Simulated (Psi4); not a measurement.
# UB3LYP/6-31G(d) (Cartesian functions) run of SiH3Se (SMILES [SiH2][SeH]), part 2 of 2

Psi4 1.11. Earlier steps stand in the parts before.

### Step 3. The distorted shape: a single-point energy at UB3LYP/6-31G(d) (Cartesian functions)

h3sesi.py

```python
import psi4

psi4.set_memory(1600000000)
psi4.set_num_threads(1)
psi4.set_output_file('run.log', False)

m = psi4.geometry("""
0 2
Si
Se 1 2.613
H 1 1.491751 2 111.05428
H 1 1.488846 3 110.21157 2 -115.85731
H 2 1.468972 1 93.11917 4 170.70284
symmetry c1
""")

psi4.set_options({
    'basis': '6-31G*',
    'reference': 'uks',
    'puream': False,
    'e_convergence': 1e-09,
    'd_convergence': 1e-08,
    'scf_type': 'pk',
    'dft_radial_points': 99,
    'dft_spherical_points': 590,
    'maxiter': 200,
})

e_tot = psi4.energy('b3lyp', molecule=m)
print(f'total energy {e_tot:.8f} hartree = {e_tot * 27.211386:.5f} eV')
```

The run is started by

```
$ python h3sesi.py
```

run.log:

```text
INFO     [psi4.driver.task_planner:259] PLANNING Atomic:  keywords={'DFT_RADIAL_POINTS': 99, 'DFT_SPHERICAL_POINTS': 590, 'D_CONVERGENCE': 1e-08, 'E_CONVERGENCE': 1e-09, 'MAXITER': 200, 'PUREAM': 0, 'REFERENCE': 'UKS', 'SCF_TYPE': 'PK', 'function_kwargs': {}}
INFO     [psi4.driver.driver:531] Compute energy(): method=b3lyp, basis=6-31g*, molecule=default, nre=132.1371638530877

    h
    h
    h

    -----------------------------------------------------------------------

    Memory:     1.5 GiB
    Threads:    1
                ecpint, einsums, f̶o̶r̶t̶e̶, gauxc, gcp, g̶d̶m̶a̶, geometric, g̶p̶u̶_̶d̶f̶c̶c̶,
                i̶n̶t̶e̶g̶r̶a̶t̶o̶r̶x̶x̶, i̶p̶i̶, libefp, m̶d̶i̶, m̶p̶2̶d̶, m̶r̶c̶c̶, ooo,
                o̶p̶e̶n̶f̶e̶r̶m̶i̶o̶n̶p̶s̶i̶4̶, pcmsolver, p̶s̶i̶4̶f̶o̶c̶k̶c̶i̶, p̶s̶i̶x̶a̶s̶,
                p̶y̶e̶i̶n̶s̶u̶m̶s̶, r̶e̶s̶p̶, s̶i̶m̶i̶n̶t̶, s̶n̶s̶m̶p̶2̶,
                v̶2̶r̶d̶m̶_̶c̶a̶s̶s̶c̶f̶

   => Loading Basis Set <=

    Name: 6-31G*
    Role: ORBITAL
    Keyword: BASIS

         ---------------------------------------------------------
                                   SCF
                              UKS Reference
                        1 Threads,   1525 MiB Core
         ---------------------------------------------------------

  ==> Geometry <==

    Molecular point group: c1
    Full point group: C1

    Geometry (in Angstrom), charge = 0, multiplicity = 2:

       Center              X                  Y                   Z               Mass
    ------------   -----------------  -----------------  -----------------  -----------------
         SI          -0.000974546576    -0.014571355364    -1.898798474291    27.976926534650
         SE          -0.000974546576    -0.014571355364     0.714201525709    79.916521800000
         H           -0.000974546576     1.377591097410    -2.434713347277     1.007825032230
         H            1.256312926274    -0.713519627889    -2.282675973845     1.007825032230
         H           -1.151007580893     0.895875670975     0.794132552202     1.007825032230

  Running in c1 symmetry.

  Rotational constants: A =      2.77268  B =      0.10900  C =      0.10628 [cm^-1]
  Rotational constants: A =  83122.97096  B =   3267.73072  C =   3186.13641 [MHz]
  Nuclear repulsion =  132.137163853087742

  Charge       = 0
  Multiplicity = 2
  Electrons    = 51
  Nalpha       = 26
  Nbeta        = 25

  ==> Algorithm <==

  SCF Algorithm Type is PK.
  DIIS enabled.
  MOM disabled.
  Fractional occupation disabled.
  Guess Type is SAD.
  Energy threshold   = 1.00e-09
  Density threshold  = 1.00e-08
  Integral threshold = 1.00e-12

  ==> Primary Basis <==

  Basis Set: 6-31G*
    Blend: 6-31G*
    Number of shells: 26
    Number of basis functions: 60
    Number of Cartesian functions: 60
    Spherical Harmonics?: false
    Max angular momentum: 2

  ==> DFT Potential <==

   => LibXC <=

    Version 7.1.2

   => Composite Functional: B3LYP <=

    B3LYP Hyb-GGA Exchange-Correlation Functional

    Deriv               =              1
    GGA                 =           TRUE
    Meta                =          FALSE

    Exchange Hybrid     =           TRUE
    MP2 Hybrid          =          FALSE

   => Exchange Functionals <=

    0.0800   Slater exchange
    0.7200         Becke 88

   => Exact (HF) Exchange <=

    0.2000               HF

   => Correlation Functionals <=

    0.1900   Vosko, Wilk & Nusair (VWN5_RPA)
    0.8100   Lee, Yang & Parr

   => LibXC Density Thresholds  <==

    XC_HYB_GGA_XC_B3LYP:  1.00E-15

   => Molecular Quadrature <=

    Radial Scheme          =       TREUTLER
    Pruning Scheme         =           NONE
    Nuclear Scheme         =       TREUTLER

    Blocking Scheme        =         OCTREE
    BS radius alpha        =              1
    Pruning alpha          =              1
    Radial Points          =             99
    Spherical Points       =            590
    Total Points           =         277572
    Total Blocks           =           2080
    Max Points             =            256
    Max Functions          =             59
    Weights Tolerance      =       1.00E-15

  ==> Integral Setup <==

  Using in-core PK algorithm.
   Calculation information:
      Number of atoms:                   5
      Number of AO shells:              26
      Number of primitives:             82
      Number of atomic orbitals:        60
      Number of basis functions:        60

      Integral cutoff                 1.00e-12
      Number of threads:                 1

  Performing in-core PK
  Using 3350730 doubles for integral storage.
  We computed 54685 shell quartets total.
  Whereas there are 61776 unique shell quartets.

  ==> DiskJK: Disk-Based J/K Matrices <==

    J tasked:                  Yes
    K tasked:                  Yes
    wK tasked:                  No
    Memory [MiB]:              803
    Schwarz Cutoff:          1E-12

  Cached 100.0% of DFT collocation blocks in 0.333 [GiB].

  Minimum eigenvalue in the overlap matrix is 6.7727483808E-04.
  Reciprocal condition number of the overlap matrix is 1.2439770577E-04.
    Using symmetric orthogonalization.

  ==> Pre-Iterations <==

  SCF Guess: Superposition of Atomic Densities via on-the-fly atomic UHF (no occupation information).

   -------------------------
    Irrep   Nso     Nmo
   -------------------------
     A         60      60
   -------------------------
    Total      60      60
   -------------------------

  ==> Iterations <==

                        Total Energy        Delta E     RMS |[F,P]|

   @UKS iter SAD: -2689.65651268091324   -2.68966e+03   0.00000e+00
   @UKS iter   1: -2691.71534144053066   -2.05883e+00   3.87753e-02 ADIIS/DIIS
   @UKS iter   2: -2690.77080556061492    9.44536e-01   4.78013e-02 ADIIS/DIIS
   @UKS iter   3: -2692.47074554229857   -1.69994e+00   5.64378e-03 ADIIS/DIIS
   @UKS iter   4: -2692.47940006564795   -8.65452e-03   4.55523e-03 ADIIS/DIIS
   @UKS iter   5: -2692.54969970585307   -7.02996e-02   2.18448e-04 ADIIS/DIIS
   @UKS iter   6: -2692.55005000990195   -3.50304e-04   1.17214e-04 ADIIS/DIIS
   @UKS iter   7: -2692.55012450818913   -7.44983e-05   4.65197e-05 DIIS
   @UKS iter   8: -2692.55014143493190   -1.69267e-05   1.74713e-05 DIIS
   @UKS iter   9: -2692.55014309035550   -1.65542e-06   4.23963e-06 DIIS
   @UKS iter  10: -2692.55014317646692   -8.61114e-08   1.32462e-06 DIIS
   @UKS iter  11: -2692.55014318469875   -8.23184e-09   3.22043e-07 DIIS
   @UKS iter  12: -2692.55014318542180   -7.23048e-10   1.09238e-07 DIIS
   @UKS iter  13: -2692.55014318548729   -6.54836e-11   3.49942e-08 DIIS
   @UKS iter  14: -2692.55014318549502   -7.73070e-12   1.03433e-08 DIIS
   @UKS iter  15: -2692.55014318549456    4.54747e-13   3.10862e-09 DIIS
  Energy and wave function converged.

  ==> Post-Iterations <==

   Electrons on quadrature grid:
      Nalpha   =   26.0000001000 ; deviation = 9.998e-08
      Nbeta    =   25.0000000703 ; deviation = 7.029e-08
      Ntotal   =   51.0000001703 ; deviation = 1.703e-07

   @Spin Contamination Metric:   3.100966887E-03
   @S^2 Expected:                7.500000000E-01
   @S^2 Observed:                7.531009669E-01
   @S   Expected:                5.000000000E-01
   @S   Observed:                5.000000000E-01

    Orbital Energies [Eh]
    ---------------------

    Alpha Occupied:

       1A   -453.901232     2A    -66.173567     3A    -58.096796
       4A    -52.154004     5A    -52.153470     6A    -52.151227
       7A     -7.830015     8A     -5.774178     9A     -5.771618
      10A     -5.763511    11A     -5.321721    12A     -3.683138
      13A     -3.679641    14A     -3.677672    15A     -2.108108
      16A     -2.107207    17A     -2.100642    18A     -2.098590
      19A     -2.097177    20A     -0.695025    21A     -0.537401
      22A     -0.393335    23A     -0.370209    24A     -0.315510
      25A     -0.259545    26A     -0.222297

    Alpha Virtual:

      27A     -0.057191    28A      0.021270    29A      0.044357
      30A      0.066467    31A      0.158078    32A      0.215002
      33A      0.216030    34A      0.229829    35A      0.253587
      36A      0.274519    37A      0.299387    38A      0.338731
      39A      0.487315    40A      0.499548    41A      0.517322
      42A      0.543727    43A      0.617651    44A      0.642650
      45A      0.651730    46A      0.663184    47A      0.674407
      48A      0.816348    49A      0.976467    50A      1.058892
      51A      1.112908    52A      1.580598    53A      2.860315
      54A      4.224661    55A      4.232669    56A      4.245490
      57A      4.309712    58A      4.373455    59A      5.432122
      60A     89.648245

    Beta Occupied:

       1A   -453.900845     2A    -66.170571     3A    -58.096586
       4A    -52.153753     5A    -52.153036     6A    -52.150744
       7A     -7.829403     8A     -5.773826     9A     -5.770673
      10A     -5.762580    11A     -5.317989    12A     -3.678440
      13A     -3.675519    14A     -3.673464    15A     -2.107571
      16A     -2.106592    17A     -2.100032    18A     -2.097639
      19A     -2.096303    20A     -0.689330    21A     -0.518865
      22A     -0.389188    23A     -0.363344    24A     -0.304120
      25A     -0.243165

    Beta Virtual:

      26A     -0.127730    27A     -0.044965    28A      0.023346
      29A      0.059886    30A      0.077520    31A      0.163117
      32A      0.219669    33A      0.221659    34A      0.251292
      35A      0.263671    36A      0.277974    37A      0.304317
      38A      0.344142    39A      0.500499    40A      0.512251
      41A      0.538728    42A      0.549388    43A      0.623640
      44A      0.658224    45A      0.674798    46A      0.681324
      47A      0.685172    48A      0.829776    49A      0.981204
      50A      1.066843    51A      1.123842    52A      1.583477
      53A      2.872322    54A      4.226235    55A      4.233951
      56A      4.247795    57A      4.312098    58A      4.374519
      59A      5.434744    60A     89.649186

    Final Occupation by Irrep:
              A
    DOCC [    25 ]
    SOCC [     1 ]
    NA   [    26 ]
    NB   [    25 ]

  @UKS Final Energy: -2692.55014318549456

   => Energetics <=

    Nuclear Repulsion Energy =            132.1371638530877419
    One-Electron Energy =               -4009.0395834565711084
    Two-Electron Energy =                1272.1059063997759040
    DFT Exchange-Correlation Energy =     -87.7536299817868723
    Empirical Dispersion Energy =           0.0000000000000000
    VV10 Nonlocal Energy =                  0.0000000000000000
    Total Energy =                      -2692.5501431854945622

  UHF NO Occupations:
  HONO-2 :   24  A 1.9997878
  HONO-1 :   25  A 1.9987817
  HONO-0 :   26  A 1.0000000
  LUNO+0 :   27  A 0.0012183
  LUNO+1 :   28  A 0.0002122
  LUNO+2 :   29  A 0.0000603
  LUNO+3 :   30  A 0.0000323

Computation Completed

Properties will be evaluated at   0.000000,   0.000000,   0.000000 [a0]

Properties computed using the SCF density matrix

 Multipole Moments:

 ------------------------------------------------------------------------------------
     Multipole            Electronic (a.u.)      Nuclear  (a.u.)        Total (a.u.)
 ------------------------------------------------------------------------------------

 L = 1.  Multiply by 2.5417464519 to convert [e a0] to [Debye]
 Dipole X            :         -0.2722907            0.1087586           -0.1635322
 Dipole Y            :         -1.4270628            1.6261511            0.1990883
 Dipole Z            :         11.2013465          -11.7608684           -0.5595219
 Magnitude           :                                                    0.6159900

 ------------------------------------------------------------------------------------

	total time  =         17 seconds =       0.28 minutes
```

On the terminal:

```text
total energy -2692.55014319 hartree = -73268.02127 eV
```

Run time: 20 s. Hardware: 1 thread of Intel Xeon Platinum 8259CL at 2.50GHz (Skylake/Cascade Lake), shared host; peak memory 0.6 GiB.

### Step 4. Outcome

What follows sums up all 2 parts.

Level: UB3LYP/6-31G* (Cartesian functions).

| quantity | value |
| --- | --- |
| first shape: total energy | -2692.56428 Eh |
| first shape: dipole moment | 0.84 D |
| first shape: HOMO energy (highest over α and β) | -5.66 eV |
| first shape: LUMO energy (lowest over α and β) | -2.98 eV |
| first shape: ⟨S²⟩ | 0.752 |
| first shape: largest force on an atom | 0.447 eV/Å |
| distorted shape: total energy | -2692.55014 Eh |
| distorted shape: dipole moment | 1.57 D |
| distorted shape: HOMO energy (highest over α and β) | -6.05 eV |
| distorted shape: LUMO energy (lowest over α and β) | -3.48 eV |
| distorted shape: ⟨S²⟩ | 0.753 |
| energy change with the Si1–Se2 bond stretched from 2.272 to 2.613 Å | 0.385 eV |

**Reading.** With the Si1–Se2 bond stretched from 2.272 to 2.613 Å the energy rises by 0.38 eV (37.1 kJ/mol). The first shape isn't relaxed at this level, so the change isn't measured from a minimum. The largest force (first shape) is 0.45 eV/Å: the shape isn't a stationary point for this species at this level.
